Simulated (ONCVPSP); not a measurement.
# Pseudopotential generation for gold: ONCV, PBE

Aim: build the potential from the settings below, then test how well it stands in for the atom: other configurations, scattering, ghost states and the plane-wave cutoff that it needs.

Program: ONCVPSP 4.0.1.1 (patched build). Reference atom: PBE, scalar-relativistic, spherical and spin-unpolarised. All values are calculated.

**1. Starting point**

Typed settings, in words:

```json
{
  "element": "gold (Au, Z = 79)",
  "type": "optimised norm-conserving Vanderbilt (ONCV)",
  "frozen core": "[Kr] 4d10",
  "valence charge": "33",
  "reference configuration": "4f14 5s2 5p6 5d9 6s2",
  "partial waves": "5s+6s: rc 1.35 bohr, ncon 3, nbas 7, qcut 8 1/bohr, 3 projectors, debl 2.4 Ha; 5p: rc 1.15 bohr, ncon 4, nbas 8, qcut 8.2 1/bohr, 2 projectors, debl 3.1 Ha; 5d: rc 1.40 bohr, ncon 4, nbas 7, qcut 5.8 1/bohr, 1 projector; 4f: rc 1.00 bohr, ncon 4, nbas 9, qcut 17.5 1/bohr, 2 projectors, debl 3.8 Ha",
  "local potential": "polynomial inside 0.70 bohr (lpopt 5, dvloc0 2 Ha)",
  "core correction": "polynomial model core, fcfact 0.2"
}
```

An earlier all-electron run gives the scale for the radii.

All-electron outer shells of the reference configuration (PBE, scalar-relativistic, ld1.x):

| shell | level (eV) | outermost node (bohr) | outermost maximum (bohr) |
| --- | --- | --- | --- |
| 4d | -328.94 | 0.20 | 0.41 |
| 5s | -111.29 | 0.48 | 0.84 |
| 4f | -84.16 | – | 0.37 |
| 5p | -62.53 | 0.52 | 0.96 |
| 5d | -8.95 | 0.56 | 1.20 |
| 6s | -6.66 | 1.11 | 2.27 |
| 6p | -1.10 | 1.31 | 3.38 |

**2. Generation**

Au.dat reads:

```
# ATOM AND REFERENCE CONFIGURATION
# atsym  z   nc   nv     iexc    psfile
  Au 79.00    9    5        4      upf
#
#   n    l    f
    1    0    2.00
    2    0    2.00
    2    1    6.00
    3    0    2.00
    3    1    6.00
    3    2   10.00
    4    0    2.00
    4    1    6.00
    4    2   10.00
    4    3   14.00
    5    0    2.00
    5    1    6.00
    5    2    9.00
    6    0    2.00
#
# PSEUDOPOTENTIAL AND OPTIMIZATION
# lmax
    3
#
#   l,   rc,      ep,       ncon, nbas, qcut
    0    1.35    0.00    3    7    8.00
    1    1.15    0.00    4    8    8.20
    2    1.40    0.00    4    7    5.80
    3    1.00    0.00    4    9   17.50
#
# LOCAL POTENTIAL
# lloc, lpopt,  rc(5),   dvloc0
    4    5    0.70    2.00
#
# VANDERBILT-KLEINMAN-BYLANDER PROJECTORs
# l, nproj, debl
    0    3    2.40
    1    2    3.10
    2    1    2.90
    3    2    3.80
#
# MODEL CORE CHARGE
# icmod, fcfact, rcfact
    1    0.20    0.00
#
# LOG DERIVATIVE ANALYSIS
# epsh1, epsh2, depsh
   -6.00    5.00    0.04
#
# OUTPUT GRID
# rlmax, drl
    6.00    0.01
#
# TEST CONFIGURATIONS
# ncnf
    4
# nvcnf
#   n    l    f
    5
    4    3   14.00
    5    0    2.00
    5    1    6.00
    5    2   10.00
    6    0    1.00
#
    5
    4    3   14.00
    5    0    2.00
    5    1    6.00
    5    2   10.00
    6    0    0.00
#
    5
    4    3   14.00
    5    0    2.00
    5    1    6.00
    5    2    9.00
    6    0    0.00
#
    6
    4    3   14.00
    5    0    2.00
    5    1    6.00
    5    2   10.00
    6    0    0.00
    6    1    1.00
#
```

Started as:

```console
$ oncvpsp.x < Au.dat > Au.out
```

What the program wrote to Au.out (without the consistency checks and plot data):

```text
ONCVPSP  (Optimized Norm-Conservinng Vanderbilt PSeudopotential)
scalar-relativistic version 4.0.1.1, modified

#   n    l    f        energy (Ha)
    1    0    2.00    -2.9690351E+03
    2    0    2.00    -5.2393611E+02
    2    1    6.00    -4.5288139E+02
    3    0    2.00    -1.2374751E+02
    3    1    6.00    -1.0314236E+02
    3    2   10.00    -8.1156300E+01
    4    0    2.00    -2.6946806E+01
    4    1    6.00    -2.0191930E+01
    4    2   10.00    -1.2088500E+01
    4    3   14.00    -3.0929192E+00
    5    0    2.00    -4.0899030E+00
    5    1    6.00    -2.2980082E+00
    5    2    9.00    -3.2888943E-01
    6    0    2.00    -2.4486425E-01

Reference configufation results
  iterations    26
  all-electron total energy (Ha)   -1.90118083D+04

Begin loop to  construct optimized pseudo wave functions
and semi-local pseudopoentials for all angular momenta

   Wellstate for l =  0  n =  7
     eigenvalue =   2.1551
     asymptotic potential =   2.6551
     half-point radius =  2.7175

Calculating optimized projector #   1

 for l=   0

    Fraction of norm inside rc  0.914356
    Optimizing pswf for qcut=   8.00 a_B^-1,  ecut=  31.99 Ha
    Residual kinetic energy error=  4.68D-05 Ha

    Energy error per electron        Cutoff
         Ha          eV             Ha
         0.01000     0.27211       21.22
         0.00100     0.02721       26.03
         0.00010     0.00272       30.45
         0.00001     0.00027       83.03

Calculating optimized projector #   2

 for l=   0

    Fraction of norm inside rc  0.047508
    Optimizing pswf for qcut=   8.00 a_B^-1,  ecut=  31.99 Ha
    Residual kinetic energy error=  2.83D-05 Ha

    Energy error per electron        Cutoff
         Ha          eV             Ha
         0.01000     0.27211       17.69
         0.00100     0.02721       24.55
         0.00010     0.00272       29.43
         0.00001     0.00027       43.64

Calculating optimized projector #   3

 for l=   0

    Fraction of norm inside rc  0.071655
    Optimizing pswf for qcut=   8.00 a_B^-1,  ecut=  31.99 Ha
    Residual kinetic energy error=  1.21D-04 Ha

    Energy error per electron        Cutoff
         Ha          eV             Ha
         0.01000     0.27211       21.36
         0.00100     0.02721       27.48
         0.00010     0.00272       32.78
         0.00001     0.00027       62.28

   Wellstate for l =  1  n =  7
     eigenvalue =   0.8020
     asymptotic potential =   1.3020
     half-point radius =  5.0801

Calculating optimized projector #   1

 for l=   1

    Fraction of norm inside rc  0.632662
    Optimizing pswf for qcut=   8.20 a_B^-1,  ecut=  33.64 Ha
    Residual kinetic energy error=  2.40D-03 Ha

    Energy error per electron        Cutoff
         Ha          eV             Ha
         0.01000     0.27211       27.68
         0.00100     0.02721       54.18
         0.00010     0.00272      146.35
         0.00001     0.00027      170.84

Calculating optimized projector #   2

 for l=   1

    Fraction of norm inside rc  0.031082
    Optimizing pswf for qcut=   8.20 a_B^-1,  ecut=  33.64 Ha
    Residual kinetic energy error=  3.89D-04 Ha

    Energy error per electron        Cutoff
         Ha          eV             Ha
         0.01000     0.27211       11.89
         0.00100     0.02721       29.85
         0.00010     0.00272       51.64
         0.00001     0.00027      128.40

Calculating optimized projector #   1

 for l=   2

    Fraction of norm inside rc  0.477581
    Optimizing pswf for qcut=   5.81 a_B^-1,  ecut=  16.87 Ha
    Residual kinetic energy error=  5.10D-03 Ha

    Energy error per electron        Cutoff
         Ha          eV             Ha
         0.01000     0.27211       15.44
         0.00100     0.02721       20.99
         0.00010     0.00272       61.80
         0.00001     0.00027       80.36

   Wellstate for l =  3  n =  5
     eigenvalue =   0.7071
     asymptotic potential =   1.2071
     half-point radius =  4.9428

Calculating optimized projector #   1

 for l=   3

    Fraction of norm inside rc  0.965978
    Optimizing pswf for qcut=  17.49 a_B^-1,  ecut= 152.98 Ha
    Residual kinetic energy error=  2.49D-05 Ha

    Energy error per electron        Cutoff
         Ha          eV             Ha
         0.01000     0.27211      121.93
         0.00100     0.02721      135.34
         0.00010     0.00272      145.97
         0.00001     0.00027      249.51

Calculating optimized projector #   2

 for l=   3

    Fraction of norm inside rc  0.004517
    Optimizing pswf for qcut=  17.49 a_B^-1,  ecut= 152.98 Ha
    Residual kinetic energy error=  1.97D-06 Ha

    Energy error per electron        Cutoff
         Ha          eV             Ha
         0.01000     0.27211       84.89
         0.00100     0.02721      110.88
         0.00010     0.00272      129.58
         0.00001     0.00027      143.56

Construct Vanderbilt / Kleinmman-Bylander projectors

B matrix Hermiticity error, ll=   0
   1   2    7.1060E-04
   1   3   -1.3234E-03
   2   3    1.7087E-04

  Orthonormal projector coefficients  4.0572E+01  7.4707E+00  1.1616E+00

B matrix Hermiticity error, ll=   1
   1   2   -4.2614E-04

  Orthonormal projector coefficients  2.6242E+01  3.1692E+00

B matrix Hermiticity error, ll=   3
   1   2    3.5952E-04

  Orthonormal projector coefficients -2.2415E+01 -9.8060E+00

Model core correction analysis
  based on d2Exc/dn_idn_j

d2excae - all-electron derivatives

   -3.054053D-02   -1.117417D-02   -7.550908D-03   -2.974336D-03
   -8.255439D-04
   -1.118094D-02   -3.000812D-02   -2.525425D-02   -1.169206D-02
   -1.064317D-03
   -7.577942D-03   -2.547965D-02   -2.382074D-02   -1.265741D-02
   -5.528699D-04
   -3.037984D-03   -1.242092D-02   -1.344181D-02   -8.619148D-03
   -4.436738D-05
   -8.497544D-04   -1.392183D-03   -1.050726D-03   -5.133723D-04
   -9.209178D-05

d2excps - pseudofunction derivatives with no core correction

   -5.240072D-02   -1.976377D-02   -1.069574D-02   -3.435631D-03
   -1.588615D-03
   -1.977076D-02   -2.723132D-02   -2.451158D-02   -1.193582D-02
   -9.137181D-04
   -1.072289D-02   -2.473765D-02   -2.458456D-02   -1.330138D-02
   -4.966514D-04
   -3.499482D-03   -1.266731D-02   -1.408882D-02   -8.903303D-03
   -6.706547D-05
   -1.612914D-03   -1.242737D-03   -9.963510D-04   -5.379954D-04
   -7.782574D-05

rms 2nd derivative error    5.127527E-03

Polynomial model core charge

d2excps - pseudofunction derivatives with core correction

   -3.717824D-02   -1.532806D-02   -8.963025D-03   -3.030689D-03
   -1.165912D-03
   -1.533490D-02   -2.469777D-02   -2.285014D-02   -1.142445D-02
   -7.295760D-04
   -8.990038D-03   -2.307528D-02   -2.344566D-02   -1.294326D-02
   -3.870615D-04
   -3.094278D-03   -1.215302D-02   -1.372756D-02   -8.797840D-03
   -3.552827D-05
   -1.190099D-03   -1.057268D-03   -8.847843D-04   -5.045969D-04
   -6.288299D-05

rms 2nd derivative error    2.220953E-03

Pseudoatom total energy -552.269679

Diagnostic tests using Vanderbilt-Kleinman-Bylander pseudopotentials
  1 or more projectors used as specified by nproj input data

   l    rcore       rmatch      e in        delta e   norm test  slope test

   0   1.3564361   1.3976205  -4.0899030   0.0000559   1.0003171   1.0003249
   0   1.3564361   1.3976205  -0.2448643   0.0000126   1.0000878   1.0000695
   0   1.3564361   1.3976205   2.1551357   0.0002071   1.0005253   1.0005253

   1   1.1541277   1.1891695  -2.2980082  -0.0000507   1.0002053   1.0002451
   1   1.1541277   1.1891695   0.8019918  -0.0000444   1.0007898   1.0007898

   2   1.4060062   1.4486956  -0.3288894   0.0000014   1.0000031   1.0000171

   3   1.0057738   1.0363113  -3.0929192  -0.0000289   1.0006513   1.0006987
   3   1.0057738   1.0363113   0.7070808   0.0002328   1.0006499   1.0006499

 Testing for bound ghosts
   n   l    E NL Schr. Eq   E Basis Diag.   E Cutoff

       0                       -8.394602    143.55  WARNING - GHOST(-)
   1   0       -4.089847       -4.089895    143.55
   2   0       -0.244852       -0.139097    143.55

   2   1       -2.298059       -2.297631    226.99

   3   2       -0.328888       -0.321083     92.82

   4   3       -3.092948       -3.092913    489.76

 Testing for highly-localized positive-energy ghosts
       l    <radius>/rc     E Basis Diag.   E Cutoff

       1        0.292402        3.657486    226.99  WARNING - GHOST(+)

Test configuration 0

   n   l     f        eae           eps        diff
   1   0  2.0000-2969.03513979
   2   0  2.0000 -523.93611474
   2   1  6.0000 -452.88139044
   3   0  2.0000 -123.74750593
   3   1  6.0000 -103.14235929
   3   2 10.0000  -81.15630012
   4   0  2.0000  -26.94680626
   4   1  6.0000  -20.19192958
   4   2 10.0000  -12.08849964
   4   3 14.0000   -3.09291923   -3.09294814   -2.89D-05
   5   0  2.0000   -4.08990304   -4.08984715    5.59D-05
   5   1  6.0000   -2.29800824   -2.29805895   -5.07D-05
   5   2  9.0000   -0.32888943   -0.32888798    1.45D-06
   6   0  2.0000   -0.24486425   -0.24485166    1.26D-05

    Total energies and differences
      AE_ref= -1.90118083D+04  AE_tst= -1.90118083D+04  dif=  0.00D+00
      PS_ref= -5.52269679D+02  PS_tst= -5.52269679D+02  dif=  9.89D-12
      PSP excitation error= -9.89D-12

Test configuration 1

   n   l     f        eae           eps        diff
   1   0  2.0000-2968.92589778
   2   0  2.0000 -523.82239757
   2   1  6.0000 -452.76777819
   3   0  2.0000 -123.63495332
   3   1  6.0000 -103.02982059
   3   2 10.0000  -81.04334170
   4   0  2.0000  -26.83501075
   4   1  6.0000  -20.08010982
   4   2 10.0000  -11.97652401
   4   3 14.0000   -2.98117312   -2.98729404   -6.12D-03
   5   0  2.0000   -3.98249004   -3.98451464   -2.02D-03
   5   1  6.0000   -2.19696170   -2.19774817   -7.86D-04
   5   2 10.0000   -0.25273410   -0.25276563   -3.15D-05
   6   0  1.0000   -0.21176012   -0.21187323   -1.13D-04

    Total energies and differences
      AE_ref= -1.90118083D+04  AE_tst= -1.90118705D+04  dif= -6.22D-02
      PS_ref= -5.52269679D+02  PS_tst= -5.52331723D+02  dif= -6.20D-02
      PSP excitation error= -1.68D-04

Test configuration 2

   n   l     f        eae           eps        diff
   1   0  2.0000-2969.23845579
   2   0  2.0000 -524.13205489
   2   1  6.0000 -453.07748944
   3   0  2.0000 -123.94533868
   3   1  6.0000 -103.34021348
   3   2 10.0000  -81.35347159
   4   0  2.0000  -27.14592613
   4   1  6.0000  -20.39101133
   4   2 10.0000  -12.28732625
   4   3 14.0000   -3.29206627   -3.30159644   -9.53D-03
   5   0  2.0000   -4.29519845   -4.29829120   -3.09D-03
   5   1  6.0000   -2.51159431   -2.51270676   -1.11D-03
   5   2 10.0000   -0.56330305   -0.56336395   -6.09D-05

    Total energies and differences
      AE_ref= -1.90118083D+04  AE_tst= -1.90115247D+04  dif=  2.84D-01
      PS_ref= -5.52269679D+02  PS_tst= -5.51985617D+02  dif=  2.84D-01
      PSP excitation error= -5.06D-04

Test configuration 3

   n   l     f        eae           eps        diff
   1   0  2.0000-2969.72618425
   2   0  2.0000 -524.62115712
   2   1  6.0000 -453.56656093
   3   0  2.0000 -124.43344283
   3   1  6.0000 -103.82830940
   3   2 10.0000  -81.84179869
   4   0  2.0000  -27.63340372
   4   1  6.0000  -20.87845512
   4   2 10.0000  -12.77477372
   4   3 14.0000   -3.77917787   -3.78540899   -6.23D-03
   5   0  2.0000   -4.77767282   -4.77946487   -1.79D-03
   5   1  6.0000   -2.98759060   -2.98798871   -3.98D-04
   5   2  9.0000   -1.00452237   -1.00434417    1.78D-04

    Total energies and differences
      AE_ref= -1.90118083D+04  AE_tst= -1.90107453D+04  dif=  1.06D+00
      PS_ref= -5.52269679D+02  PS_tst= -5.51206154D+02  dif=  1.06D+00
      PSP excitation error= -5.72D-04

Test configuration 4

   n   l     f        eae           eps        diff
   1   0  2.0000-2969.00612723
   2   0  2.0000 -523.90087596
   2   1  6.0000 -452.84625025
   3   0  2.0000 -123.71403591
   3   1  6.0000 -103.10890249
   3   2 10.0000  -81.12225513
   4   0  2.0000  -26.91448357
   4   1  6.0000  -20.15956623
   4   2 10.0000  -12.05590943
   4   3 14.0000   -3.06062111   -3.06945460   -8.83D-03
   5   0  2.0000   -4.06313082   -4.06594682   -2.82D-03
   5   1  6.0000   -2.27863279   -2.27962446   -9.92D-04
   5   2 10.0000   -0.33091470   -0.33092726   -1.26D-05
   6   1  1.0000   -0.06689184   -0.06690640   -1.46D-05

    Total energies and differences
      AE_ref= -1.90118083D+04  AE_tst= -1.90116776D+04  dif=  1.31D-01
      PS_ref= -5.52269679D+02  PS_tst= -5.52138606D+02  dif=  1.31D-01
      PSP excitation error= -3.96D-04
```

Wall time 8.4 s (1 thread of Neoverse-N1, shared host).

All-electron and pseudo partial waves u(r) = r·R(r), from the program's wave files:

| r (bohr) | 4f AE | 4f PS | 5d AE | 5d PS |
| --- | --- | --- | --- | --- |
| 0.070 | 0.0970 | 0.0040 | 0.2221 | 0.0009 |
| 0.140 | 0.5166 | 0.0572 | 0.2230 | 0.0071 |
| 0.210 | 0.9961 | 0.2403 | -0.0810 | 0.0230 |
| 0.280 | 1.3160 | 0.5892 | -0.3392 | 0.0517 |
| 0.350 | 1.4462 | 1.0353 | -0.4230 | 0.0950 |
| 0.420 | 1.4333 | 1.4333 | -0.3540 | 0.1531 |
| 0.490 | 1.3364 | 1.6433 | -0.1947 | 0.2253 |
| 0.560 | 1.2001 | 1.6173 | 0.0007 | 0.3095 |
| 0.630 | 1.0512 | 1.4076 | 0.1973 | 0.4022 |
| 0.700 | 0.9056 | 1.1260 | 0.3755 | 0.4987 |
| 0.770 | 0.7711 | 0.8685 | 0.5264 | 0.5932 |
| 0.840 | 0.6512 | 0.6784 | 0.6471 | 0.6795 |
| 0.910 | 0.5465 | 0.5494 | 0.7390 | 0.7528 |
| 0.980 | 0.4565 | 0.4562 | 0.8044 | 0.8095 |
| 1.050 | 0.3800 | 0.3797 | 0.8472 | 0.8489 |
| 1.120 | 0.3155 | 0.3153 | 0.8712 | 0.8717 |
| 1.190 | 0.2614 | 0.2613 | 0.8801 | 0.8802 |
| 1.260 | 0.2164 | 0.2162 | 0.8770 | 0.8770 |
| 1.330 | 0.1789 | 0.1788 | 0.8647 | 0.8647 |
| 1.400 | 0.1478 | 0.1478 | 0.8454 | 0.8454 |
| 1.470 | 0.1222 | 0.1221 | 0.8211 | 0.8211 |
| 1.540 | 0.1009 | 0.1009 | 0.7933 | 0.7933 |
| 1.610 | 0.0834 | 0.0833 | 0.7631 | 0.7631 |
| 1.680 | 0.0689 | 0.0689 | 0.7315 | 0.7315 |
| 1.750 | 0.0570 | 0.0570 | 0.6993 | 0.6993 |
| 1.820 | 0.0471 | 0.0471 | 0.6668 | 0.6668 |

Densities times 4π (e/bohr³); a dash where the program caps the true core:

| r (bohr) | pseudo valence | true core | model core |
| --- | --- | --- | --- |
| 0.070 | 2.892 | – | 246.4 |
| 0.210 | 22.73 | – | 233.4 |
| 0.350 | 130.2 | 441.1 | 183.7 |
| 0.490 | 170.1 | 180.2 | 107.1 |
| 0.630 | 87.22 | 46.31 | 41.28 |
| 0.770 | 37.4 | 10.05 | 10.05 |
| 0.910 | 23.54 | 2.065 | 2.065 |
| 1.050 | 16.32 | 0.4201 | 0.4201 |
| 1.190 | 10.8 | 0.08606 | 0.08606 |
| 1.330 | 6.998 | 0.01777 | 0.01777 |
| 1.470 | 4.563 | 0.003725 | 0.003725 |
| 1.610 | 3.034 | 0.0007904 | 0.0007904 |
| 1.750 | 2.067 | 0.0001694 | 0.0001694 |

**3. The configuration tests of the same run**

The tests as a table, with energies relative to 4f14 5s2 5p6 5d9 6s2.

```csv
valence configuration,charge,ΔE all-electron (eV),error AE − PS (meV)
4f14 5s2 5p6 5d10 6s1,0,-1.693,-4.6
4f14 5s2 5p6 5d10 6s0,+1,7.716,-14
4f14 5s2 5p6 5d9 6s0,+2,28.924,-16
4f14 5s2 5p6 5d10 6s0 6p1,0,3.556,-11
```

**4. Logarithmic derivatives**

Taken from the files of the generation run. The phase is arctan(r·R′/R) of the radial function R, unwrapped, with energies in Ha. A pole is an energy at which the radial function vanishes at the test radius. The pseudo phase is shifted by a multiple of π to meet the all-electron one at the reference energy. Levels narrower than the energy grid can be missing from the poles. The last column is the largest difference on the grid between −0.5 and +0.5 Ha.

| channel | radius (bohr) | reference (Ha) | poles AE | poles PS | window around the reference with phases within 0.05 rad (Ha) | largest difference near zero (rad) |
| --- | --- | --- | --- | --- | --- | --- |
| s | 1.37 | -0.24 | -3.05 | -3.05 | the whole range | 0.000 |
| p | 1.17 | -2.30 | 1.85 | 1.85, 3.68 | below 3.6 | 0.000 |
| d | 1.42 | -0.33 | 2.42 | 2.14 | below 2.8 | 0.003 |
| f | 1.02 | -3.09 | -2.58 | -2.58 | the whole range | 0.000 |

Phases (rad) along the scan:

| E (Ha) | d AE | d PS | f AE | f PS |
| --- | --- | --- | --- | --- |
| -5.96 | 1.280 | 1.277 | 1.109 | 1.109 |
| -5.40 | 1.255 | 1.252 | 1.037 | 1.038 |
| -4.84 | 1.224 | 1.220 | 0.911 | 0.911 |
| -4.28 | 1.182 | 1.178 | 0.615 | 0.616 |
| -3.72 | 1.124 | 1.119 | -0.297 | -0.297 |
| -3.16 | 1.039 | 1.032 | -1.247 | -1.247 |
| -2.60 | 0.900 | 0.891 | -1.563 | -1.563 |
| -2.04 | 0.648 | 0.636 | -1.704 | -1.704 |
| -1.48 | 0.161 | 0.148 | -1.794 | -1.794 |
| -0.92 | -0.517 | -0.521 | -1.865 | -1.865 |
| -0.36 | -0.986 | -0.986 | -1.931 | -1.931 |
| 0.20 | -1.230 | -1.232 | -2.000 | -2.000 |
| 0.76 | -1.369 | -1.373 | -2.077 | -2.077 |
| 1.32 | -1.457 | -1.467 | -2.172 | -2.172 |
| 1.88 | -1.522 | -1.540 | -2.292 | -2.292 |
| 2.44 | -1.573 | -1.606 | -2.453 | -2.453 |
| 3.00 | -1.617 | -1.681 | -2.671 | -2.669 |
| 3.56 | -1.659 | -1.805 | -2.954 | -2.951 |
| 4.12 | -1.703 | -2.245 | -3.280 | -3.276 |
| 4.68 | -1.752 | -4.178 | -3.593 | -3.588 |

**5. Plane-wave cutoff and ghosts**

Read off the output, the cutoffs (Ha) at which the residual kinetic energy of the hardest occupied pseudo-wave falls to 1 and 0.1 mHa per electron: 135 Ha and 146 Ha.

The program's own ghost test: GHOST(-) flagged for s at -228.4 eV; GHOST(+) flagged for p at 99.5 eV.

Cutoff (Ha) at which the first wave of each channel reaches a given error (Ha per electron):

| error | s | p | d | f |
| --- | --- | --- | --- | --- |
| 1.0e-02 | 21.2 | 27.7 | 15.4 | 121.9 |
| 3.2e-03 | 23.8 | 32.5 | 17.8 | 129.1 |
| 1.0e-03 | 26.0 | 54.2 | 21.0 | 135.3 |
| 3.2e-04 | 28.2 | 127.1 | 35.3 | 140.6 |
| 1.0e-04 | 30.4 | 146.3 | 61.8 | 146.0 |
| 3.2e-05 | 39.7 | 158.0 | 73.0 | 151.8 |
| 1.0e-05 | 83.0 | 170.8 | 80.4 | 249.5 |

**6. Summary of results**

| quantity | value |
| --- | --- |
| cutoffs for 1 and 0.1 mHa per electron, occupied waves | 135 Ha and 146 Ha |
| bound ghosts | s at -228.43 eV |
| GHOST(+) flags | p at 100 eV |
| largest test error (AE − PS) | -16 meV, for 4f14 5s2 5p6 5d9 6s0 |
| largest phase difference near zero energy, channels read | 0.003 rad |
| rms error of d²Exc/dn², without and with the model core | 5.13 and 2.22 mHa |

What this shows: It has a bound ghost (s), a state that the atom doesn't have, and that rules the file out. By total energies transferability is good: the largest error is 16 meV on 28.9 eV, for 4f14 5s2 5p6 5d9 6s0. Atomic tests can pass in spite of a ghost, since they solve only for the levels asked. It counts as very hard, with 135 Ha needed at the looser tolerance. At the looser tolerance the 4f wave is the slowest; 5p needs 54 Ha. Near zero energy the phases of the channels with partial waves agree within 0.003 rad. The program also flags highly localised states, GHOST(+) (p). These are tests on the free atom; a crystal test is still owed.
